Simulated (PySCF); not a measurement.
# C₂H₈ClGaS: core binding energies at several levels of theory

Aim: compute the core binding energies of C₂H₈ClGaS (`C[S+](C)[GaH2-][Cl]`) at several levels, and see how far they spread and what each costs.

Computed with PySCF 2.14.0, with density-fitted response routines of our own, on a single molecule in the gas phase. Atoms count from 0, in the outputs and in this text.

### 1 The starting structure

13 atoms, charge 0, multiplicity 1; geometry from: GFN2-xTB. The atoms were then displaced at random by about 0.01 Å, so the start is not that level's minimum.

Bonds of the start (Å): C0–S1 1.81, S1–C2 1.82, S1–Ga3 2.58, Ga3–Cl4 2.10, C0–H5 1.11, C0–H6 1.10, C0–H7 1.06, C2–H8 1.07, C2–H9 1.11, C2–H10 1.08, Ga3–H11 1.55, Ga3–H12 1.53.

### 2 Geometry optimisation at PBE0-D3(BJ)/def2-SVP

The job: settings as JSON, then the geometry in Å.

```
{"job": {"xc": "PBE0", "basis": "def2-SVP", "d3": "d3bj", "grid": 1, "shake": 0.01, "kind": "geom"}, "charge": 0, "multiplicity": 1}
C     -0.998850    -1.287970    -0.457850
S     -0.454360    -0.286980     0.953150
C     -0.933000     1.380300     0.391280
Ga     2.027570    -0.192940     0.264880
Cl     1.919490     0.546780    -1.701000
H     -2.105300    -1.188680    -0.524850
H     -0.543560    -0.903040    -1.378010
H     -0.706740    -2.285920    -0.277950
H     -1.998060     1.461970     0.402020
H     -0.507530     2.079840     1.135610
H     -0.499390     1.575180    -0.575940
H      2.317770    -1.709980     0.412480
H      2.487780     0.794560     1.345840
```

On the command line:

```sh
$ OMP_NUM_THREADS=1 python probes_run.py task.json out
```

The driver reads the jobs from task.json and runs them one after another.

What it wrote:

```text
step   0  E = -2863.11862636  max force = 0.038176
step   1  E = -2863.12652486  max force = 0.010448
step   2  E = -2863.12719379  max force = 0.004826
step   3  E = -2863.12738078  max force = 0.002106
step   4  E = -2863.12742185  max force = 0.001099
step   5  E = -2863.12743362  max force = 0.001078
step   6  E = -2863.12742829  max force = 0.002201
step   7  E = -2863.12743799  max force = 0.001682
step   8  E = -2863.12744277  max force = 0.000544
step   9  E = -2863.12743581  max force = 0.000443
step  10  E = -2863.12743840  max force = 0.000215
optimisation converged
```

Run time: 1.7 min. Hardware: 1 thread of Arm Neoverse V1, shared host; peak memory 0.54 GiB.

Relaxation path:

| step | energy from step 0 (eV) | largest force component (eV/Å) |
| --- | --- | --- |
| 0 | 0.0000 | 1.9631 |
| 1 | -0.2149 | 0.5373 |
| 2 | -0.2331 | 0.2482 |
| 3 | -0.2382 | 0.1083 |
| 4 | -0.2393 | 0.0565 |
| 5 | -0.2397 | 0.0554 |
| 6 | -0.2395 | 0.1132 |
| 7 | -0.2398 | 0.0865 |
| 8 | -0.2399 | 0.0280 |
| 9 | -0.2397 | 0.0228 |
| 10 | -0.2398 | 0.0111 |

Distances of close pairs at the start and the end, largest changes first:

| bond | before (Å) | after (Å) | change (Å) |
| --- | --- | --- | --- |
| Ga3–Cl4 | 2.103 | 2.223 | +0.119 |
| S1–Ga3 | 2.577 | 2.501 | -0.076 |
| C0–H7 | 1.055 | 1.098 | +0.043 |
| Ga3–H12 | 1.535 | 1.566 | +0.031 |
| C2–H8 | 1.068 | 1.098 | +0.030 |
| C2–H10 | 1.078 | 1.100 | +0.022 |
| S1–C2 | 1.823 | 1.805 | -0.018 |
| Ga3–H11 | 1.552 | 1.566 | +0.015 |

The final coordinates are the input of the step that follows.

| at the end point | value |
| --- | --- |
| point group (found at 0.08 Å tolerance) | Cs |
| rotational constants (GHz, main isotopes) | 2.442, 1.374, 1.155 |
| dipole moment (D) | 4.37 |

### 3 Core holes by ΔSCF: SCAN, X2C

The job: settings as JSON, then the geometry in Å.

```
{"job": {"kind": "xps"}, "charge": 0, "multiplicity": 1}
C     -0.959664    -1.215951    -0.672993
S     -0.568989    -0.289168     0.825277
C     -0.906416     1.397481     0.278458
Ga     1.928821    -0.299777     0.697523
Cl     2.014939     0.466012    -1.387301
H     -2.027751    -1.104042    -0.903883
H     -0.327626    -0.860225    -1.499851
H     -0.736997    -2.270130    -0.462606
H     -1.971829     1.495066     0.030232
H     -0.662019     2.060038     1.119399
H     -0.267544     1.638055    -0.583759
H      2.209174    -1.838284     0.783672
H      2.277458     0.800572     1.755292
```

With the program's defaults for keys left out, this is: delta-SCF UKS SCAN, pcX-2 on the ionised atom, pcseg-1 elsewhere, spin-free X2C.

What it wrote:

```text
ground state, core basis on atom 0 (C), 162 functions
  cycle   1  E = -2881.38038810  |g| = 4.17e-01
  cycle   2  E = -2881.34571711  |g| = 5.37e-01
  cycle   3  E = -2881.42877119  |g| = 7.66e-02
  cycle   4  E = -2881.43070658  |g| = 2.07e-02
  cycle   5  E = -2881.43082676  |g| = 7.40e-03
  cycle   6  E = -2881.43084913  |g| = 1.94e-03
  cycle   7  E = -2881.43085307  |g| = 5.01e-04
  cycle   8  E = -2881.43085349  |g| = 2.39e-04
  E(ground) = -2881.70972875 Eh
hole in C 1s of atom 0
  cycle   1  E = -2870.12961412  |g| = 1.50e+00
  cycle   2  E = -2867.68419033  |g| = 2.37e+00
  cycle   3  E = -2870.38695580  |g| = 6.63e-01
  cycle   4  E = -2870.64367656  |g| = 3.23e-01
  cycle   5  E = -2870.69670411  |g| = 1.17e-01
  cycle   6  E = -2870.70285858  |g| = 2.99e-02
  cycle   7  E = -2870.70336595  |g| = 9.04e-03
  cycle   8  E = -2870.70341697  |g| = 4.32e-03
  cycle   9  E = -2870.70343002  |g| = 1.88e-03
  cycle  10  E = -2870.70343632  |g| = 9.30e-04
  cycle  11  E = -2870.70343480  |g| = 4.03e-04
  E(ion) = -2870.98269507 Eh   <S^2> = 0.7743   hole on atom = 1.000   binding energy = 291.897 eV
ground state, core basis on atom 1 (S), 173 functions
  cycle   1  E = -2881.58188099  |g| = 4.05e-01
  cycle   2  E = -2881.58172488  |g| = 4.55e-02
  cycle   3  E = -2881.58109675  |g| = 6.53e-02
  cycle   4  E = -2881.58225645  |g| = 4.66e-03
  cycle   5  E = -2881.58225762  |g| = 1.47e-03
  cycle   6  E = -2881.58226117  |g| = 2.27e-04
  E(ground) = -2881.84728407 Eh
hole in S 1s of atom 1
  cycle   1  E = -2789.28939664  |g| = 5.08e+00
  cycle   2  E = -2784.64438754  |g| = 3.28e+00
  cycle   3  E = -2772.86784399  |g| = 4.10e+00
  cycle   4  E = -2790.21967342  |g| = 6.58e-01
  cycle   5  E = -2790.41760738  |g| = 3.88e-01
  cycle   6  E = -2790.49822629  |g| = 1.50e-01
  cycle   7  E = -2790.51236518  |g| = 2.89e-02
  cycle   8  E = -2790.51284825  |g| = 1.12e-02
  cycle   9  E = -2790.51291437  |g| = 4.17e-03
  cycle  10  E = -2790.51292332  |g| = 9.64e-04
  cycle  11  E = -2790.51292247  |g| = 2.78e-04
  E(ion) = -2790.76991821 Eh   <S^2> = 0.7518   hole on atom = 1.000   binding energy = 2478.341 eV
hole in S 2p of atom 1
  cycle   1  E = -2874.85005193  |g| = 1.53e+00
  cycle   2  E = -2870.89020546  |g| = 2.66e+00
  cycle   3  E = -2874.85975601  |g| = 7.76e-01
  cycle   4  E = -2875.29025576  |g| = 1.42e-01
  cycle   5  E = -2875.29434421  |g| = 9.88e-02
  cycle   6  E = -2875.29981411  |g| = 2.12e-02
  cycle   7  E = -2875.30003694  |g| = 9.08e-03
  cycle   8  E = -2875.30008937  |g| = 2.84e-03
  cycle   9  E = -2875.30009514  |g| = 1.18e-03
  cycle  10  E = -2875.30009535  |g| = 7.32e-04
  cycle  11  E = -2875.30009845  |g| = 3.83e-04
  E(ion) = -2875.57234369 Eh   <S^2> = 0.7537   hole on atom = 1.001   binding energy = 170.750 eV
  2p3/2 = 170.498 eV   2p1/2 = 171.745 eV
ground state, core basis on atom 4 (Cl), 173 functions
  cycle   1  E = -2881.61501378  |g| = 4.86e-01
  cycle   2  E = -2881.61494832  |g| = 5.78e-02
  cycle   3  E = -2881.61441623  |g| = 6.37e-02
  cycle   4  E = -2881.61547373  |g| = 1.23e-02
  cycle   5  E = -2881.61551327  |g| = 2.56e-03
  cycle   6  E = -2881.61551237  |g| = 3.95e-04
  E(ground) = -2881.87754631 Eh
hole in Cl 1s of atom 4
  cycle   1  E = -2776.45956786  |g| = 5.47e+00
  cycle   2  E = -2777.09121852  |g| = 2.09e+00
  cycle   3  E = -2777.55366008  |g| = 6.04e-01
  cycle   4  E = -2777.68869367  |g| = 2.06e-01
  cycle   5  E = -2777.70920298  |g| = 9.16e-02
  cycle   6  E = -2777.71396920  |g| = 2.33e-02
  cycle   7  E = -2777.71421298  |g| = 7.88e-03
  cycle   8  E = -2777.71424493  |g| = 2.81e-03
  cycle   9  E = -2777.71424715  |g| = 7.04e-04
  cycle  10  E = -2777.71424992  |g| = 9.81e-05
  E(ion) = -2777.98540016 Eh   <S^2> = 0.7520   hole on atom = 1.000   binding energy = 2827.049 eV
hole in Cl 2p of atom 4
  cycle   1  E = -2873.59673627  |g| = 1.71e+00
  cycle   2  E = -2873.70170028  |g| = 1.19e+00
  cycle   3  E = -2874.05219766  |g| = 1.75e-01
  cycle   4  E = -2874.06180056  |g| = 1.21e-01
  cycle   5  E = -2874.07079078  |g| = 3.27e-02
  cycle   6  E = -2874.07139833  |g| = 8.29e-03
  cycle   7  E = -2874.07143938  |g| = 3.10e-03
  cycle   8  E = -2874.07144304  |g| = 6.35e-04
  cycle   9  E = -2874.07144485  |g| = 1.62e-04
  E(ion) = -2874.34292247 Eh   <S^2> = 0.7518   hole on atom = 1.001   binding energy = 205.028 eV
  2p3/2 = 204.449 eV   2p1/2 = 206.102 eV
```

Run time: 38 s. Hardware: 1 thread of Arm Neoverse V1, shared host; peak memory 0.59 GiB.

Binding energies by hole, beside the orbital energy of the ground state; the difference holds orbital relaxation and, for a density functional, its self-interaction error:

| hole | stands for | environment | ΔSCF (eV; 2p as the shell's mean) | −ε (eV) | ⟨S²⟩ |
| --- | --- | --- | --- | --- | --- |
| C1s on C0 | C0, C2 | methyl carbon bonded to S | 291.90 | 275.2 | 0.774 |
| S1s on S1 | S1 | sulfur bonded to 2 C, Ga | 2478.34 | 2416.4 | 0.752 |
| S2p on S1 | S1 | sulfur bonded to 2 C, Ga | 170.91 | 159.5 | 0.754 |
| Cl1s on Cl4 | Cl4 | chlorine bonded to Ga | 2827.05 | 2762.4 | 0.752 |
| Cl2p on Cl4 | Cl4 | chlorine bonded to Ga | 205.00 | 192.2 | 0.752 |

Each hole run stands for the others of its class of like atoms.

With the spin-orbit splitting: S1 2p3/2 170.50, 2p1/2 171.75 eV; Cl4 2p3/2 204.45, 2p1/2 206.10 eV. The table gives each 2p level as the mean over the whole 2p shell (two parts 2p3/2, one part 2p1/2), which differs a little from the single hole in the log.

### 4 X-ray photoelectron lines: B3LYP, X2C

Same as in step 3 but for these lines:

```diff
@@ -1,2 +1,2 @@
-{"job": {"kind": "xps"}, "charge": 0, "multiplicity": 1}
+{"job": {"kind": "xps", "xc": "B3LYP"}, "charge": 0, "multiplicity": 1}
 C     -0.959664    -1.215951    -0.672993
```

With the program's defaults for keys left out, this is: delta-SCF UKS B3LYP, pcX-2 on the ionised atom, pcseg-1 elsewhere, spin-free X2C.

What it wrote:

```text
ground state, core basis on atom 0 (C), 162 functions
  cycle   1  E = -2881.53451720  |g| = 3.68e-01
  cycle   2  E = -2881.51898437  |g| = 4.36e-01
  cycle   3  E = -2881.57541203  |g| = 4.54e-02
  cycle   4  E = -2881.57609505  |g| = 1.26e-02
  cycle   5  E = -2881.57614246  |g| = 3.84e-03
  cycle   6  E = -2881.57614656  |g| = 9.29e-04
  cycle   7  E = -2881.57614819  |g| = 1.82e-04
  E(ground) = -2881.57833822 Eh
hole in C 1s of atom 0
  cycle   1  E = -2870.28141467  |g| = 1.51e+00
  cycle   2  E = -2868.65353887  |g| = 2.19e+00
  cycle   3  E = -2870.69803665  |g| = 4.68e-01
  cycle   4  E = -2870.81621160  |g| = 2.25e-01
  cycle   5  E = -2870.84485845  |g| = 6.59e-02
  cycle   6  E = -2870.84702098  |g| = 1.65e-02
  cycle   7  E = -2870.84718118  |g| = 3.71e-03
  cycle   8  E = -2870.84719428  |g| = 1.68e-03
  cycle   9  E = -2870.84719585  |g| = 6.74e-04
  cycle  10  E = -2870.84719529  |g| = 3.16e-04
  E(ion) = -2870.84933084 Eh   <S^2> = 0.7618   hole on atom = 1.000   binding energy = 291.951 eV
ground state, core basis on atom 1 (S), 173 functions
  cycle   1  E = -2881.71436931  |g| = 2.23e-01
  cycle   2  E = -2881.71445168  |g| = 4.08e-02
  cycle   3  E = -2881.71446118  |g| = 2.86e-02
  cycle   4  E = -2881.71461264  |g| = 5.64e-03
  cycle   5  E = -2881.71462104  |g| = 1.03e-03
  cycle   6  E = -2881.71462335  |g| = 1.16e-04
  E(ground) = -2881.71706700 Eh
hole in S 1s of atom 1
  cycle   1  E = -2789.50229693  |g| = 5.14e+00
  cycle   2  E = -2787.79311305  |g| = 2.77e+00
  cycle   3  E = -2784.95844632  |g| = 2.40e+00
  cycle   4  E = -2790.64005038  |g| = 3.32e-01
  cycle   5  E = -2790.62326768  |g| = 3.76e-01
  cycle   6  E = -2790.71497852  |g| = 2.41e-02
  cycle   7  E = -2790.71521827  |g| = 1.08e-02
  cycle   8  E = -2790.71528559  |g| = 2.40e-03
  cycle   9  E = -2790.71528921  |g| = 8.46e-04
  cycle  10  E = -2790.71528811  |g| = 2.20e-04
  E(ion) = -2790.71774921 Eh   <S^2> = 0.7516   hole on atom = 1.000   binding energy = 2476.218 eV
hole in S 2p of atom 1
  cycle   1  E = -2875.00980773  |g| = 1.53e+00
  cycle   2  E = -2873.13688153  |g| = 1.96e+00
  cycle   3  E = -2875.12343442  |g| = 6.72e-01
  cycle   4  E = -2875.44426658  |g| = 7.98e-02
  cycle   5  E = -2875.44706596  |g| = 6.17e-02
  cycle   6  E = -2875.44921209  |g| = 1.24e-02
  cycle   7  E = -2875.44929572  |g| = 4.25e-03
  cycle   8  E = -2875.44930587  |g| = 7.94e-04
  cycle   9  E = -2875.44930686  |g| = 2.27e-04
  E(ion) = -2875.45181864 Eh   <S^2> = 0.7520   hole on atom = 1.001   binding energy = 170.486 eV
  2p3/2 = 170.179 eV   2p1/2 = 171.408 eV
ground state, core basis on atom 4 (Cl), 173 functions
  cycle   1  E = -2881.75914886  |g| = 2.64e-01
  cycle   2  E = -2881.75929567  |g| = 4.03e-02
  cycle   3  E = -2881.75931762  |g| = 2.43e-02
  cycle   4  E = -2881.75941177  |g| = 6.01e-03
  cycle   5  E = -2881.75942096  |g| = 9.25e-04
  cycle   6  E = -2881.75942233  |g| = 1.06e-04
  E(ground) = -2881.76193378 Eh
hole in Cl 1s of atom 4
  cycle   1  E = -2776.69774233  |g| = 5.52e+00
  cycle   2  E = -2777.37455505  |g| = 2.06e+00
  cycle   3  E = -2777.85753710  |g| = 5.24e-01
  cycle   4  E = -2777.94629125  |g| = 1.42e-01
  cycle   5  E = -2777.95576242  |g| = 3.97e-02
  cycle   6  E = -2777.95673083  |g| = 5.97e-03
  cycle   7  E = -2777.95674749  |g| = 2.10e-03
  cycle   8  E = -2777.95675004  |g| = 3.43e-04
  E(ion) = -2777.95951571 Eh   <S^2> = 0.7512   hole on atom = 1.000   binding energy = 2824.608 eV
hole in Cl 2p of atom 4
  cycle   1  E = -2873.76474549  |g| = 1.67e+00
  cycle   2  E = -2873.92008957  |g| = 1.14e+00
  cycle   3  E = -2874.23124662  |g| = 9.91e-02
  cycle   4  E = -2874.23461526  |g| = 6.46e-02
  cycle   5  E = -2874.23726152  |g| = 1.44e-02
  cycle   6  E = -2874.23737704  |g| = 2.08e-03
  cycle   7  E = -2874.23737928  |g| = 6.87e-04
  cycle   8  E = -2874.23737999  |g| = 2.01e-04
  E(ion) = -2874.24021270 Eh   <S^2> = 0.7519   hole on atom = 1.001   binding energy = 204.676 eV
  2p3/2 = 204.052 eV   2p1/2 = 205.700 eV
```

Wall time 57 s (1 thread of Arm Neoverse V1, shared host); peak memory 0.81 GiB.

Binding energies by hole, beside the orbital energy of the ground state; the difference holds orbital relaxation and, for a density functional, its self-interaction error:

| hole | stands for | environment | ΔSCF (eV; 2p as the shell's mean) | −ε (eV) | ⟨S²⟩ |
| --- | --- | --- | --- | --- | --- |
| C1s on C0 | C0, C2 | methyl carbon bonded to S | 291.95 | 278.4 | 0.762 |
| S1s on S1 | S1 | sulfur bonded to 2 C, Ga | 2476.22 | 2426.6 | 0.752 |
| S2p on S1 | S1 | sulfur bonded to 2 C, Ga | 170.59 | 161.8 | 0.752 |
| Cl1s on Cl4 | Cl4 | chlorine bonded to Ga | 2824.61 | 2770.8 | 0.751 |
| Cl2p on Cl4 | Cl4 | chlorine bonded to Ga | 204.60 | 194.9 | 0.752 |

Each hole run stands for the others of its class of like atoms.

With the spin-orbit splitting: S1 2p3/2 170.18, 2p1/2 171.41 eV; Cl4 2p3/2 204.05, 2p1/2 205.70 eV. The table gives each 2p level as the mean over the whole 2p shell (two parts 2p3/2, one part 2p1/2), which differs a little from the single hole in the log.

### 5 X-ray photoelectron lines: PBE0, X2C

Same as in step 4 but for these lines:

```diff
@@ -1,2 +1,2 @@
-{"job": {"kind": "xps", "xc": "B3LYP"}, "charge": 0, "multiplicity": 1}
+{"job": {"kind": "xps", "xc": "PBE0"}, "charge": 0, "multiplicity": 1}
 C     -0.959664    -1.215951    -0.672993
```

Level: delta-SCF UKS PBE0, pcX-2 on the ionised atom, pcseg-1 elsewhere, spin-free X2C.

What it wrote:

```text
ground state, core basis on atom 0 (C), 162 functions
  cycle   1  E = -2880.79618141  |g| = 3.26e-01
  cycle   2  E = -2880.79294036  |g| = 3.47e-01
  cycle   3  E = -2880.82964513  |g| = 3.63e-02
  cycle   4  E = -2880.83007234  |g| = 1.14e-02
  cycle   5  E = -2880.83011148  |g| = 3.32e-03
  cycle   6  E = -2880.83011323  |g| = 7.61e-04
  cycle   7  E = -2880.83011353  |g| = 1.57e-04
  E(ground) = -2880.83235213 Eh
hole in C 1s of atom 0
  cycle   1  E = -2869.55512593  |g| = 1.51e+00
  cycle   2  E = -2868.58636471  |g| = 1.91e+00
  cycle   3  E = -2870.04073691  |g| = 3.63e-01
  cycle   4  E = -2870.10637432  |g| = 1.46e-01
  cycle   5  E = -2870.11877272  |g| = 4.53e-02
  cycle   6  E = -2870.11984727  |g| = 1.06e-02
  cycle   7  E = -2870.11992052  |g| = 2.93e-03
  cycle   8  E = -2870.11993030  |g| = 1.46e-03
  cycle   9  E = -2870.11993320  |g| = 6.89e-04
  cycle  10  E = -2870.11993494  |g| = 1.91e-04
  E(ion) = -2870.12215786 Eh   <S^2> = 0.7658   hole on atom = 1.000   binding energy = 291.439 eV
ground state, core basis on atom 1 (S), 173 functions
  cycle   1  E = -2880.96930213  |g| = 2.77e-01
  cycle   2  E = -2880.96936694  |g| = 3.36e-02
  cycle   3  E = -2880.96934883  |g| = 2.73e-02
  cycle   4  E = -2880.96949715  |g| = 4.88e-03
  cycle   5  E = -2880.96950449  |g| = 8.83e-04
  cycle   6  E = -2880.96950428  |g| = 9.05e-05
  E(ground) = -2880.97207645 Eh
hole in S 1s of atom 1
  cycle   1  E = -2788.77839236  |g| = 5.14e+00
  cycle   2  E = -2787.42677543  |g| = 2.58e+00
  cycle   3  E = -2785.02140915  |g| = 2.27e+00
  cycle   4  E = -2789.93805149  |g| = 2.83e-01
  cycle   5  E = -2789.93788407  |g| = 2.90e-01
  cycle   6  E = -2789.99081642  |g| = 1.71e-02
  cycle   7  E = -2789.99096136  |g| = 5.86e-03
  cycle   8  E = -2789.99098055  |g| = 1.16e-03
  cycle   9  E = -2789.99098203  |g| = 4.18e-04
  E(ion) = -2789.99361328 Eh   <S^2> = 0.7517   hole on atom = 1.000   binding energy = 2475.650 eV
hole in S 2p of atom 1
  cycle   1  E = -2874.27008320  |g| = 1.52e+00
  cycle   2  E = -2872.80792388  |g| = 1.81e+00
  cycle   3  E = -2874.45270000  |g| = 5.98e-01
  cycle   4  E = -2874.70524907  |g| = 6.94e-02
  cycle   5  E = -2874.70745975  |g| = 5.02e-02
  cycle   6  E = -2874.70891086  |g| = 1.04e-02
  cycle   7  E = -2874.70897701  |g| = 3.03e-03
  cycle   8  E = -2874.70898215  |g| = 7.75e-04
  cycle   9  E = -2874.70898226  |g| = 1.96e-04
  E(ion) = -2874.71164993 Eh   <S^2> = 0.7523   hole on atom = 1.001   binding energy = 170.355 eV
  2p3/2 = 170.045 eV   2p1/2 = 171.269 eV
ground state, core basis on atom 4 (Cl), 173 functions
  cycle   1  E = -2881.01397120  |g| = 3.24e-01
  cycle   2  E = -2881.01409893  |g| = 3.21e-02
  cycle   3  E = -2881.01411808  |g| = 2.01e-02
  cycle   4  E = -2881.01419307  |g| = 4.06e-03
  cycle   5  E = -2881.01419795  |g| = 5.12e-04
  cycle   6  E = -2881.01419442  |g| = 6.66e-05
  E(ground) = -2881.01654685 Eh
hole in Cl 1s of atom 4
  cycle   1  E = -2775.97324921  |g| = 5.51e+00
  cycle   2  E = -2776.73185917  |g| = 1.95e+00
  cycle   3  E = -2777.16478932  |g| = 4.43e-01
  cycle   4  E = -2777.22689951  |g| = 1.15e-01
  cycle   5  E = -2777.23308676  |g| = 3.12e-02
  cycle   6  E = -2777.23367460  |g| = 4.40e-03
  cycle   7  E = -2777.23368357  |g| = 1.56e-03
  cycle   8  E = -2777.23368442  |g| = 2.62e-04
  E(ion) = -2777.23629062 Eh   <S^2> = 0.7512   hole on atom = 1.000   binding energy = 2824.005 eV
hole in Cl 2p of atom 4
  cycle   1  E = -2873.02512293  |g| = 1.66e+00
  cycle   2  E = -2873.23054493  |g| = 1.06e+00
  cycle   3  E = -2873.49425562  |g| = 8.19e-02
  cycle   4  E = -2873.49658552  |g| = 5.39e-02
  cycle   5  E = -2873.49842623  |g| = 1.11e-02
  cycle   6  E = -2873.49849379  |g| = 1.67e-03
  cycle   7  E = -2873.49849448  |g| = 6.25e-04
  cycle   8  E = -2873.49849420  |g| = 1.78e-04
  E(ion) = -2873.50115360 Eh   <S^2> = 0.7522   hole on atom = 1.001   binding energy = 204.504 eV
  2p3/2 = 203.882 eV   2p1/2 = 205.527 eV
```

Wall time 55 s (1 thread of Arm Neoverse V1, shared host); peak memory 0.72 GiB.

Binding energies by hole, beside the orbital energy of the ground state; the difference holds orbital relaxation and, for a density functional, its self-interaction error:

| hole | stands for | environment | ΔSCF (eV; 2p as the shell's mean) | −ε (eV) | ⟨S²⟩ |
| --- | --- | --- | --- | --- | --- |
| C1s on C0 | C0, C2 | methyl carbon bonded to S | 291.44 | 279.8 | 0.766 |
| S1s on S1 | S1 | sulfur bonded to 2 C, Ga | 2475.65 | 2431.3 | 0.752 |
| S2p on S1 | S1 | sulfur bonded to 2 C, Ga | 170.45 | 163.0 | 0.752 |
| Cl1s on Cl4 | Cl4 | chlorine bonded to Ga | 2824.00 | 2775.8 | 0.751 |
| Cl2p on Cl4 | Cl4 | chlorine bonded to Ga | 204.43 | 196.2 | 0.752 |

Each hole run stands for the others of its class of like atoms.

With the spin-orbit splitting: S1 2p3/2 170.04, 2p1/2 171.27 eV; Cl4 2p3/2 203.88, 2p1/2 205.53 eV. The table gives each 2p level as the mean over the whole 2p shell (two parts 2p3/2, one part 2p1/2), which differs a little from the single hole in the log.

(Continued in part 2 of 3.)
